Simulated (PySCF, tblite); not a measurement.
# C5H10BrFGe: geometry, infrared bands and NMR shifts

Wanted: the infrared bands and NMR shifts of C5H10BrFGe (`C=[C]([GeH2][Br])[C@H](C)CF`), by calculation.

The runs use tblite 0.8.0 and PySCF 2.14.0, with density-fitted response routines of our own; the level of theory stands in each step. All values are computed, except where a source is named. Atoms are numbered from 0 throughout.

### 1 Starting geometry

18 atoms, charge 0, multiplicity 1; geometry from: force field or distance geometry start.

Bonds of the start (Å): C0–C1 1.34, C1–Ge2 1.93, Ge2–Br3 2.32, C1–C4 1.47, C4–C5 1.52, C4–C6 1.51, C6–F7 1.36, C0–H8 1.07, C0–H9 1.09, Ge2–H10 1.54, Ge2–H11 1.54, C4–H12 1.11, C5–H13 1.11, C5–H14 1.13, C5–H15 1.09, C6–H16 1.10, C6–H17 1.12.

### 2 Relaxing the molecule with GFN2-xTB

Job settings and geometry (Å):

```
{"job": {"kind": "relax", "xc": "GFN2-xTB", "basis": "xTB"}, "charge": 0, "multiplicity": 1}
C      1.036100    -1.127700     1.044400
C      0.683800    -0.194400     0.156900
Ge     2.007000     1.155300    -0.214700
Br     3.914900     0.058000    -0.963000
C     -0.623200    -0.146300    -0.523500
C     -1.342500     1.134900    -0.129700
C     -1.554000    -1.266500    -0.139900
F     -1.061900    -2.511900    -0.394000
H      1.994700    -1.107800     1.512400
H      0.339800    -1.919800     1.315400
H      2.369800     1.974100     1.035600
H      1.536900     2.083000    -1.354500
H     -0.488100    -0.165400    -1.623600
H     -0.937000     1.978400    -0.719000
H     -1.254700     1.298100     0.981200
H     -2.405500     1.001600    -0.344600
H     -2.523600    -1.074300    -0.615000
H     -1.701200    -1.163000     0.964000
```

Run with:

```
$ OMP_NUM_THREADS=1 python probes_run.py task.json out
```

One launch serves the whole session: the jobs run in the order shown.

The program printed:

```text
step      E/eV     max force
  0    -722.51868    1.416
  1    -722.60865    1.117
  2    -722.65622    0.560
  3    -722.69531    0.432
  4    -722.72178    0.370
  5    -722.73725    0.299
  6    -722.75298    0.312
  7    -722.76641    0.288
  8    -722.77761    0.225
  9    -722.78458    0.219
 10    -722.78947    0.189
 11    -722.79385    0.170
 12    -722.79825    0.159
 13    -722.80208    0.133
 14    -722.80492    0.112
 15    -722.80697    0.100
 16    -722.80853    0.092
 17    -722.80966    0.072
 18    -722.81045    0.063
 19    -722.81117    0.080
 20    -722.81214    0.110
 21    -722.81341    0.109
 22    -722.81464    0.073
 23    -722.81551    0.073
 24    -722.81620    0.072
 25    -722.81707    0.098
 26    -722.81843    0.115
 27    -722.82034    0.123
 28    -722.82261    0.117
 29    -722.82507    0.117
 30    -722.82751    0.109
 31    -722.82970    0.119
 32    -722.83140    0.096
 33    -722.83246    0.067
 34    -722.83326    0.078
 35    -722.83401    0.116
 36    -722.83527    0.144
 37    -722.83710    0.126
 38    -722.83915    0.101
 39    -722.84017    0.102
 40    -722.84137    0.097
 41    -722.84228    0.115
 42    -722.84304    0.090
 43    -722.84363    0.050
 44    -722.84406    0.043
 45    -722.84436    0.055
 46    -722.84464    0.054
 47    -722.84490    0.044
 48    -722.84515    0.036
 49    -722.84539    0.030
 50    -722.84568    0.039
 51    -722.84588    0.042
 52    -722.84616    0.048
 53    -722.84642    0.046
 54    -722.84679    0.051
 55    -722.84734    0.075
 56    -722.84819    0.089
 57    -722.84915    0.076
 58    -722.84996    0.079
 59    -722.85072    0.073
 60    -722.85154    0.099
 61    -722.85234    0.100
 62    -722.85309    0.074
 63    -722.85377    0.053
 64    -722.85436    0.049
 65    -722.85489    0.055
 66    -722.85532    0.051
 67    -722.85563    0.043
 68    -722.85594    0.038
 69    -722.85633    0.063
 70    -722.85679    0.070
 71    -722.85731    0.062
 72    -722.85788    0.065
 73    -722.85845    0.049
 74    -722.85892    0.060
 75    -722.85921    0.053
 76    -722.85948    0.051
 77    -722.85977    0.045
 78    -722.86051    0.089
 79    -722.86123    0.118
 80    -722.86233    0.103
 81    -722.86306    0.057
 82    -722.86356    0.047
 83    -722.86395    0.064
 84    -722.86434    0.077
 85    -722.86470    0.057
 86    -722.86499    0.037
 87    -722.86522    0.030
 88    -722.86544    0.045
 89    -722.86563    0.044
 90    -722.86581    0.023
 91    -722.86590    0.019
 92    -722.86597    0.021
 93    -722.86605    0.030
 94    -722.86619    0.032
 95    -722.86634    0.028
 96    -722.86649    0.028
 97    -722.86664    0.026
 98    -722.86685    0.045
 99    -722.86715    0.067
100    -722.86739    0.079
101    -722.86795    0.042
102    -722.86850    0.045
103    -722.86875    0.053
104    -722.86926    0.061
105    -722.86964    0.040
106    -722.86947    0.112
107    -722.87028    0.036
108    -722.87050    0.032
109    -722.87092    0.095
110    -722.87125    0.052
111    -722.87157    0.046
112    -722.87250    0.184
113    -722.87353    0.042
114    -722.87440    0.036
115    -722.86986    0.299
116    -722.87510    0.040
117    -722.87551    0.039
118    -722.87450    0.175
119    -722.87646    0.038
120    -722.87680    0.039
121    -722.87735    0.077
122    -722.87771    0.051
123    -722.87832    0.039
124    -722.87882    0.044
125    -722.87931    0.035
126    -722.87957    0.037
127    -722.87991    0.041
128    -722.88013    0.052
129    -722.88046    0.053
130    -722.88096    0.053
131    -722.88137    0.057
132    -722.88178    0.060
133    -722.88225    0.050
134    -722.88280    0.050
135    -722.88342    0.060
136    -722.88437    0.051
137    -722.88503    0.052
138    -722.88568    0.047
139    -722.88561    0.082
140    -722.88623    0.079
141    -722.88672    0.031
142    -722.88699    0.026
143    -722.88727    0.024
144    -722.88741    0.030
145    -722.88759    0.024
146    -722.88776    0.026
147    -722.88789    0.033
148    -722.88804    0.026
149    -722.88822    0.025
150    -722.88835    0.024
151    -722.88844    0.021
152    -722.88851    0.022
153    -722.88861    0.028
154    -722.88872    0.027
155    -722.88883    0.026
156    -722.88894    0.024
157    -722.88906    0.025
158    -722.88923    0.038
159    -722.88945    0.044
160    -722.88967    0.037
161    -722.88986    0.024
162    -722.88998    0.017
163    -722.89008    0.018
164    -722.89017    0.019
165    -722.89025    0.018
166    -722.89033    0.021
167    -722.89045    0.022
168    -722.89067    0.030
169    -722.89095    0.036
170    -722.89142    0.054
171    -722.89206    0.080
172    -722.89281    0.101
173    -722.89356    0.101
174    -722.89443    0.088
175    -722.89555    0.055
176    -722.89652    0.074
177    -722.89682    0.142
178    -722.89836    0.068
179    -722.89922    0.092
180    -722.90058    0.088
181    -722.90304    0.109
182    -722.90512    0.123
183    -722.90675    0.221
184    -722.91100    0.126
185    -722.91509    0.124
186    -722.92202    0.273
187    -722.93015    0.291
188    -722.93651    0.282
189    -722.94003    0.421
190    -722.95399    0.385
191    -722.96264    0.556
192    -722.97796    0.332
193    -722.98440    0.547
194    -723.00224    0.279
195    -723.00538    0.376
196    -723.01702    0.287
197    -723.02473    0.197
198    -723.03310    0.182
199    -723.04361    0.208
200    -723.05583    0.220
201    -723.06136    0.255
202    -723.06563    0.200
203    -723.06966    0.380
204    -723.07619    0.213
205    -723.07954    0.155
206    -723.08316    0.191
207    -723.08732    0.141
208    -723.08929    0.107
209    -723.09136    0.087
210    -723.09304    0.082
211    -723.09468    0.082
212    -723.09541    0.053
213    -723.09597    0.053
214    -723.09645    0.055
215    -723.09680    0.055
216    -723.09716    0.052
217    -723.09752    0.051
218    -723.09784    0.058
219    -723.09814    0.043
220    -723.09842    0.041
221    -723.09870    0.043
222    -723.09901    0.058
223    -723.09929    0.035
224    -723.09950    0.038
225    -723.09968    0.036
226    -723.09986    0.033
227    -723.10005    0.028
228    -723.10020    0.023
229    -723.10030    0.018
230    -723.10035    0.013
231    -723.10038    0.009
```

The steps of the relaxation: (not every step is listed)

| step | energy from step 0 (eV) | largest force (eV/Å) |
| --- | --- | --- |
| 0 | 0.0000 | 1.4155 |
| 1 | -0.0900 | 1.1167 |
| 2 | -0.1375 | 0.5596 |
| 3 | -0.1766 | 0.4319 |
| 4 | -0.2031 | 0.3703 |
| 5 | -0.2186 | 0.2988 |
| 6 | -0.2343 | 0.3116 |
| 7 | -0.2477 | 0.2880 |
| 8 | -0.2589 | 0.2251 |
| 29 | -0.3064 | 0.1174 |
| 50 | -0.3270 | 0.0390 |
| 71 | -0.3386 | 0.0622 |
| 92 | -0.3473 | 0.0206 |
| 113 | -0.3548 | 0.0416 |
| 134 | -0.3641 | 0.0504 |
| 155 | -0.3701 | 0.0257 |
| 176 | -0.3778 | 0.0737 |
| 197 | -0.5060 | 0.1971 |
| 218 | -0.5792 | 0.0582 |
| 226 | -0.5812 | 0.0334 |
| 227 | -0.5814 | 0.0277 |
| 228 | -0.5815 | 0.0231 |
| 229 | -0.5816 | 0.0184 |
| 230 | -0.5817 | 0.0130 |
| 231 | -0.5817 | 0.0088 |

Close pairs (by a distance rule), those that changed most:

| bond | before (Å) | after (Å) | change (Å) |
| --- | --- | --- | --- |
| C1–Ge2 | 1.926 | 1.982 | +0.055 |
| C5–H14 | 1.126 | 1.087 | -0.039 |
| Ge2–H11 | 1.543 | 1.508 | -0.035 |
| Ge2–Br3 | 2.325 | 2.291 | -0.034 |
| C1–C4 | 1.474 | 1.507 | +0.032 |
| Ge2–H10 | 1.538 | 1.512 | -0.026 |
| C6–H17 | 1.118 | 1.094 | -0.025 |
| C6–F7 | 1.363 | 1.384 | +0.021 |

The final coordinates are the input of the step that follows.

### 3 Harmonic vibrations with GFN2-xTB

Job settings and geometry (Å):

```
{"job": {"kind": "ir", "xc": "GFN2-xTB", "basis": "xTB"}, "charge": 0, "multiplicity": 1}
C      1.026964    -0.261347     1.581629
C      0.670530     0.036414     0.342403
Ge     2.004106     0.031522    -1.123428
Br     4.019779     0.630019    -0.213960
C     -0.729254     0.389427    -0.089246
C     -1.725693     0.574347     1.049606
C     -1.235178    -0.688412    -1.044249
F     -0.368606    -0.794395    -2.117575
H      2.052983    -0.494917     1.825816
H      0.336178    -0.275702     2.409531
H      1.724028     1.080716    -2.175303
H      2.287439    -1.304958    -1.762925
H     -0.666986     1.325476    -0.661288
H     -1.371566     1.334249     1.741056
H     -1.871148    -0.356947     1.591967
H     -2.687146     0.893140     0.653216
H     -2.217629    -0.441998    -1.455820
H     -1.257560    -1.670318    -0.563088
```

The program printed:

```text
mode    cm-1     km/mol
  1      37.7      0.57
  2      63.3      3.58
  3      85.2      4.32
  4     130.4     12.11
  5     157.8      6.13
  6     205.8      3.46
  7     258.8      0.24
  8     270.8     14.23
  9     297.5      8.01
 10     300.3     12.43
 11     325.3      1.99
 12     398.1     43.35
 13     459.7      7.73
 14     531.6     54.22
 15     604.8      1.39
 16     657.6     24.41
 17     701.6    324.93
 18     712.3     74.51
 19     799.4    225.86
 20     846.2     21.50
 21     915.3     27.86
 22     925.3      1.23
 23     958.1      4.92
 24    1014.7     84.50
 25    1070.3      1.81
 26    1092.8      1.55
 27    1136.4      4.80
 28    1160.7      3.31
 29    1197.6      8.58
 30    1271.5      4.74
 31    1313.6      2.18
 32    1333.2      0.97
 33    1407.6      2.08
 34    1417.7     10.24
 35    1445.4      1.27
 36    1498.3      4.80
 37    1504.1      3.14
 38    1681.8      1.28
 39    1879.3    211.73
 40    1950.5    389.78
 41    2892.5     29.90
 42    2961.3     26.17
 43    2962.5     33.85
 44    3033.1     32.58
 45    3039.2     26.23
 46    3049.9     14.10
 47    3068.9     16.43
 48    3096.8     44.17
```

The strongest bands and the atoms that carry them (share of the mass-weighted mode):

| cm⁻¹ | km/mol | atoms |
| --- | --- | --- |
| 532 | 54.2 | C1 44 % |
| 702 | 324.9 | H11 47 %, H10 23 % |
| 712 | 74.5 | H8 35 %, H9 29 %, H11 22 % |
| 799 | 225.9 | H10 49 %, H11 48 % |
| 1015 | 84.5 | C6 52 %, F7 33 % |
| 1879 | 211.7 | H10 64 %, H11 35 % |
| 1950 | 389.8 | H11 63 %, H10 35 % |
| 3097 | 44.2 | H9 79 %, H8 12 % |

### 4 Nuclear shieldings: PBE0/pcSseg-1

Settings changed since step 3:

```diff
@@ -1,2 +1,2 @@
-{"job": {"kind": "ir", "xc": "GFN2-xTB", "basis": "xTB"}, "charge": 0, "multiplicity": 1}
+{"job": {"kind": "nmr", "xc": "PBE0", "basis": "pcSseg-1"}, "charge": 0, "multiplicity": 1}
 C      1.026964    -0.261347     1.581629
```

Level: GIAO PBE0/pcSseg-1 NMR shielding, non-relativistic, gas phase.

The program printed:

```text
coarse grid: 70672 points
cycle   1  E = -4946.0422411667  dE = -1.082e+00  |g| = 1.194e+00  |ddm| = 3.964e+00
cycle   2  E = -4945.9957622914  dE =  4.648e-02  |g| = 1.142e+00  |ddm| = 1.257e+00
cycle   3  E = -4946.1412540333  dE = -1.455e-01  |g| = 2.166e-01  |ddm| = 8.560e-01
cycle   4  E = -4946.1474481822  dE = -6.194e-03  |g| = 6.468e-02  |ddm| = 1.785e-01
cycle   5  E = -4946.1480801440  dE = -6.320e-04  |g| = 2.116e-02  |ddm| = 6.511e-02
cycle   6  E = -4946.1481797903  dE = -9.965e-05  |g| = 4.838e-03  |ddm| = 2.059e-02
cycle   7  E = -4946.1481844097  dE = -4.619e-06  |g| = 1.355e-03  |ddm| = 4.663e-03
final grid: 147480 points
cycle   8  E = -4946.1481912025  dE =  3.173e-07  |g| = 2.078e-03  |ddm| = 4.354e-03
cycle   9  E = -4946.1481897370  dE =  1.465e-06  |g| = 3.358e-03  |ddm| = 4.189e-03
cycle  10  E = -4946.1481920024  dE = -2.265e-06  |g| = 2.659e-04  |ddm| = 2.723e-03
cycle  11  E = -4946.1481920186  dE = -1.622e-08  |g| = 3.025e-05  |ddm| = 2.430e-04
cycle  12  E = -4946.1481920188  dE = -1.501e-10  |g| = 6.391e-06  |ddm| = 2.841e-05
converged SCF energy = -4946.1481920188

GIAO shielding tensors (ppm)
atom      isotropic    diamagn.    paramagn.     s11        s22        s33       span
  0 C       54.145     253.167    -199.022    -60.603     51.215    171.823    232.425
  1 C       26.947     265.216    -238.269    -79.021      4.662    155.200    234.221
  2 Ge    1407.439    2752.920   -1345.481   1288.003   1428.978   1505.335    217.332
  3 Br    2777.528    3123.889    -346.361   2575.166   2836.706   2920.712    345.546
  4 C      142.781     246.948    -104.168    131.633    143.602    153.106     21.474
  5 C      173.955     247.513     -73.558    165.719    169.153    186.992     21.272
  6 C       92.621     244.824    -152.203     53.447     79.830    144.584     91.136
  7 F      408.382     476.147     -67.765    373.039    399.506    452.602     79.563
  8 H       25.351      30.561      -5.210     21.403     23.973     30.678      9.274
  9 H       25.400      32.488      -7.088     22.834     23.630     29.735      6.901
 10 H       26.358      27.956      -1.598     17.897     23.982     37.195     19.298
 11 H       26.070      27.720      -1.650     17.472     23.503     37.235     19.763
 12 H       28.721      32.362      -3.642     24.034     30.175     31.952      7.918
 13 H       30.341      30.382      -0.041     25.788     28.400     36.834     11.046
 14 H       30.832      31.039      -0.207     26.961     28.654     36.880      9.919
 15 H       30.715      29.180       1.535     25.678     28.363     38.104     12.426
 16 H       26.841      29.541      -2.700     21.532     28.112     30.880      9.348
 17 H       27.579      30.562      -2.983     23.047     28.110     31.580      8.533
```

Run time: 58 s. Hardware: 1 thread of Arm Neoverse V1, shared host; peak memory 1.1 GiB.

The references, computed at this level on geometries of the same kind, shield at (ppm): 1H TMS 31.72, 13C TMS 186.9, 19F CFCl3 170.9, 73Ge GeMe4 1331, 79Br HBr 2622. Their shielding less the atom's gives the shift. The references are single molecules in the gas phase, so shifts against H2O, NH3, PH3, H3PO4 or CFCl3 are not on the usual liquid scales and can be off by tens of ppm. Atoms listed in one row are averaged.

| atoms | environment | σ (ppm) | δ (ppm) |
| --- | --- | --- | --- |
| C1 | fully substituted alkene carbon | 26.9 | 160.0 |
| C0 | terminal =CH2 carbon | 54.1 | 132.8 |
| C6 | sp3 CH2 bonded to F | 92.6 | 94.3 |
| C4 | allylic sp3 CH | 142.8 | 44.1 |
| C5 | methyl carbon | 174.0 | 13.0 |
| H8 | hydrogen on a terminal =CH2 carbon | 25.35 | 6.37 |
| H9 | hydrogen on a terminal =CH2 carbon | 25.40 | 6.32 |
| H11 | hydrogen on a germanium bonded to C, Br | 26.07 | 5.65 |
| H10 | hydrogen on a germanium bonded to C, Br | 26.36 | 5.36 |
| H16 | hydrogen on an sp3 CH2 bonded to F | 26.84 | 4.88 |
| H17 | hydrogen on an sp3 CH2 bonded to F | 27.58 | 4.14 |
| H12 | hydrogen on an allylic sp3 CH | 28.72 | 3.00 |
| H13, H14, H15 | hydrogen on a methyl carbon | 30.63 | 1.09 |
| Ge2 | germanium bonded to C, Br, 2 H | 1407 | -76 |
| Br3 | bromine bonded to Ge | 2778 | -155 |
| F7 | fluorine on an sp3 carbon | 408.4 | -237.4 |

Charges from the same density, by scheme (e):

| atoms | Mulliken | IAO | Hirshfeld | ESP fit |
| --- | --- | --- | --- | --- |
| C0 | -0.06 | -0.30 | -0.10 | -0.39 |
| C1 | -0.58 | -0.22 | -0.08 | -0.04 |
| Ge2 | 0.65 | 0.61 | 0.31 | 0.01 |
| Br3 | -0.39 | -0.29 | -0.16 | -0.18 |
| C4 | -0.33 | -0.12 | -0.03 | 0.29 |
| C5 | -0.22 | -0.42 | -0.11 | -0.62 |
| C6 | 0.24 | 0.04 | 0.03 | -0.09 |
| F7 | -0.34 | -0.32 | -0.08 | -0.18 |

Mayer bond orders: C0–C1 2.01, C1–Ge2 0.81, Ge2–Br3 0.89, C1–C4 0.96, C4–C5 1.06, C4–C6 1.00, C6–F7 0.84.

### 5 What came out

| quantity | value |
| --- | --- |
| strongest single infrared mode (GFN2-xTB) | 1950 cm⁻¹, 390 km/mol |
| zero-point energy (GFN2-xTB) | 83.1 kcal/mol |
| 13C shifts against TMS (PBE0/pcSseg-1) | 160.0, 132.8, 94.3, 44.1, 13.0 ppm |
| 1H shifts against TMS (PBE0/pcSseg-1, means over atoms taken as alike) | 6.37, 6.32, 5.65, 5.36, 4.88, 4.14, 3.00, 1.09 ppm |
| 73Ge shifts against GeMe4 (PBE0/pcSseg-1) | -76 ppm |
| 79Br shifts against HBr (PBE0/pcSseg-1) | -155 ppm |
| 19F shifts against CFCl3 (PBE0/pcSseg-1) | -237.4 ppm |

What this shows: Relaxing lowered the energy by 0.582 eV in 231 steps; the close pair that moved most is C1–Ge2, from 1.926 to 1.982 Å. All 48 modes are real, so the xTB geometry is a minimum. The strongest single mode, at 1950 cm⁻¹, moves mainly H11 and H10. GFN2-xTB is a fitted tight-binding method: band positions and strengths are rough. Its intensities can rank the bands wrongly. C1 (fully substituted alkene carbon) lies farthest downfield among carbon, at 160.0 ppm; an sp2 carbon of a C=C bond. At PBE0/pcSseg-1: The largest span, 346 ppm, is at Br3, where the paramagnetic term is -346 ppm. Spin-orbit coupling is left out, which matters for shieldings and couplings at and beside the heavy atoms.
